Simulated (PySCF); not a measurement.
# One shape, several levels: C2H8BN (SMILES BN(C)C)

We compute a comparison of 6 runs (B3LYP/cc-pVDZ, BLYP/cc-pVDZ, PBE/cc-pVDZ, SVWN5/cc-pVDZ, TPSS/cc-pVDZ, r2SCAN/cc-pVDZ) of C2H8BN. 

Program for the calculation: PySCF 2.14.0.

1 further run of the same task is left out (set aside as unsound or not needed).

## 1. Starting point

C2H8BN has 12 atoms, charge 0, and is taken as a singlet. SMILES: `BN(C)C`. The C3–H8 distance was set to 1.415 Å, away from the relaxed value.

Bond lengths: B1–N2 1.385 Å, N2–C3 1.445 Å, N2–C4 1.445 Å, B1–H5 1.198 Å, B1–H6 1.198 Å, C3–H7 1.096 Å, C3–H9 1.096 Å, C4–H10 1.096 Å, C4–H11 1.088 Å, C4–H12 1.096 Å. Some angles: B1–N2–C3 123.4°, B1–N2–C4 123.4°, C3–N2–C4 113.1°, N2–B1–H5 118.9°, N2–B1–H6 118.9°, N2–C3–H7 110.9°, N2–C3–H9 110.9°, N2–C4–H10 110.9°, N2–C4–H11 109.9°, N2–C4–H12 110.9°. A long bond or contact: C3–H8 1.415 Å.

## 2. A single-point energy at B3LYP/cc-pVDZ (run 1)

Contents of job.py:

```python
from pyscf import gto, dft

mol = gto.Mole()
mol.atom = '''
B      0.070390     2.624624    -0.387900
N      0.270512     0.015668    -0.415868
C     -0.805687    -1.596836     1.507873
C      1.576691    -1.372525    -2.371735
H      1.021679     3.814206    -2.061820
H     -1.048327     3.619375     1.309641
H     -2.171959    -2.917943     0.683763
H     -2.047518    -0.108848     3.350106
H      0.666410    -2.719711     2.437429
H      0.291110    -2.685318    -3.328692
H      2.345621    -0.065591    -3.761439
H      3.128723    -2.488597    -1.573514
'''
mol.basis = 'cc-pvdz'
mol.unit = 'bohr'
mol.spin = 0
mol.charge = 0
mol.max_memory = 1860
mol.verbose = 4
mol.build()

calc0 = dft.RKS(mol)
calc0.xc = 'b3lyp'
calc0.conv_tol = 1e-10
calc0.grids.level = 5
calc0.kernel()
if not calc0.converged:
    calc0 = calc0.newton().run(calc0.mo_coeff, calc0.mo_occ)

etot = calc0.e_tot
print(f'total energy: {etot:.8f} hartree')
```

Command:

```bash
$ OMP_NUM_THREADS=1 python job.py
```

Output:

```text
PySCF version 2.14.0

[... 80 lines left out ...]
converged SCF energy = -160.6233994671
total energy: -160.62339947 hartree
```

It took 26 s on 1 thread of Arm Neoverse V1, shared host; peak memory 0.49 GiB.

## 3. The energy at BLYP/cc-pVDZ (run 2)

Contents of input.py:

```python
from pyscf import gto, dft

mol = gto.Mole()
mol.atom = [
    ('B', (0.037249, 1.388891, -0.205268)),
    ('N', (0.143149, 0.008291, -0.220068)),
    ('C', (-0.426351, -0.845009, 0.797932)),
    ('C', (0.834349, -0.726309, -1.255068)),
    ('H', (0.540649, 2.018391, -1.091068)),
    ('H', (-0.554751, 1.915291, 0.693032)),
    ('H', (-1.149351, -1.544109, 0.361832)),
    ('H', (-1.083500, -0.057600, 1.772800)),
    ('H', (0.352649, -1.439209, 1.289832)),
    ('H', (0.154049, -1.421009, -1.761468)),
    ('H', (1.241249, -0.034709, -1.990468)),
    ('H', (1.655649, -1.316909, -0.832668)),
]
mol.max_memory = 1860
mol.charge = 0
mol.basis = 'cc-pvdz'
mol.verbose = 3
mol.spin = 0
mol.build()

calc0 = dft.RKS(mol, xc='blyp')
calc0.conv_tol = 1e-10
calc0.grids.level = 5
calc0.kernel()
if not calc0.converged:
    calc0 = calc0.newton().run(calc0.mo_coeff, calc0.mo_occ)

energy = calc0.e_tot
print('E = %.10f Eh' % energy)
```

Command:

```bash
$ OMP_NUM_THREADS=1 python input.py
```

Output:

```text
converged SCF energy = -160.518501154662
E = -160.5185011547 Eh
```

Run time: 27 s. Hardware: 1 thread of Arm Neoverse V1, shared host; peak memory 0.48 GiB.

Run 3 isn't shown in full; the table further down has it.

## 4. A single-point energy at SVWN5/cc-pVDZ (run 4)

Contents of input.py:

```python
from pyscf import gto, dft

mol = gto.M(
    atom='''
B      0.037249     1.388891    -0.205268
N      0.143149     0.008291    -0.220068
C     -0.426351    -0.845009     0.797932
C      0.834349    -0.726309    -1.255068
H      0.540649     2.018391    -1.091068
H     -0.554751     1.915291     0.693032
H     -1.149351    -1.544109     0.361832
H     -1.083500    -0.057600     1.772800
H      0.352649    -1.439209     1.289832
H      0.154049    -1.421009    -1.761468
H      1.241249    -0.034709    -1.990468
H      1.655649    -1.316909    -0.832668
''',
    basis='cc-pvdz',
    verbose=3,
    max_memory=1860,
    spin=0,
)

calc0 = dft.RKS(mol, xc='svwn')
calc0.conv_tol = 1e-10
calc0.grids.level = 5
calc0.kernel()
if not calc0.converged:
    calc0 = calc0.newton().run(calc0.mo_coeff, calc0.mo_occ)

e_tot = calc0.e_tot
print('E = %.10f Eh' % e_tot)
```

Command:

```bash
$ OMP_NUM_THREADS=1 python input.py
```

Output:

```text
converged SCF energy = -159.095578416724
E = -159.0955784167 Eh
```

Wall time 19 s (1 thread of Arm Neoverse V1, shared host); peak memory 0.33 GiB.

Run 5 isn't shown in full; the table further down has it.

## 5. The energy at r2SCAN/cc-pVDZ (run 6)

Contents of calc.py:

```python
from pyscf import gto, dft

mol = gto.M(
    atom='''
B    0.037249   1.388891  -0.205268
N    0.143149   0.008291  -0.220068
C   -0.426351  -0.845009   0.797932
C    0.834349  -0.726309  -1.255068
H    0.540649   2.018391  -1.091068
H   -0.554751   1.915291   0.693032
H   -1.149351  -1.544109   0.361832
H   -1.083500  -0.057600   1.772800
H    0.352649  -1.439209   1.289832
H    0.154049  -1.421009  -1.761468
H    1.241249  -0.034709  -1.990468
H    1.655649  -1.316909  -0.832668
''',
    basis='cc-pvdz',
    verbose=4,
    charge=0,
    max_memory=1860,
    spin=0,
)

mf = dft.RKS(mol, xc='r2scan')
mf.conv_tol = 1e-10
mf.grids.level = 5
mf.kernel()
if not mf.converged:
    mf = mf.newton().run(mf.mo_coeff, mf.mo_occ)

energy = mf.e_tot
print('E = %.10f Eh' % energy)
```

Command:

```bash
$ OMP_NUM_THREADS=1 python calc.py
```

Output:

```text
PySCF version 2.14.0

[... 83 lines left out ...]
converged SCF energy = -160.510862097208
E = -160.5108620972 Eh
```

Run time: 53 s. Hardware: 1 thread of Arm Neoverse V1, shared host; peak memory 0.54 GiB.

## 6. Overview of the runs

| run | level | energy (Eh) | dipole moment (D) | HOMO energy (eV) | LUMO energy (eV) | wall time |
| --- | --- | --- | --- | --- | --- | --- |
| 1 | B3LYP/cc-pVDZ | -160.623399 | 2.17 | -7.15 | 0.26 | 26 s |
| 2 | BLYP/cc-pVDZ | -160.518501 | 2.25 | -5.98 | -0.35 | 27 s |
| 3 | PBE/cc-pVDZ | -160.381963 | 2.28 | -6.13 | -0.50 | 25 s |
| 4 | SVWN5/cc-pVDZ | -159.095578 | 2.33 | -6.24 | -0.70 | 19 s |
| 5 | TPSS/cc-pVDZ | -160.654730 | 2.27 | -6.20 | -0.27 | 55 s |
| 6 | r2SCAN/cc-pVDZ | -160.510862 | 2.22 | -6.35 | -0.16 | 53 s |

## 7. Results

| quantity | value |
| --- | --- |
| run 6: total energy | -160.51086 Eh |
| run 6: dipole moment | 2.22 D |
| run 6: HOMO energy | -6.35 eV |
| run 6: LUMO energy | -0.16 eV |
| run 6: HOMO–LUMO gap | 6.19 eV |

**Reading.** The dipole moment (its size) runs from 2.17 D (B3LYP/cc-pVDZ) to 2.33 D (SVWN5/cc-pVDZ). The HOMO–LUMO gap runs from 5.54 eV (SVWN5/cc-pVDZ) to 7.41 eV (B3LYP/cc-pVDZ). Totals of different functionals can't be ranked against each other. All runs together took 3.4 min, the longest 55 s.
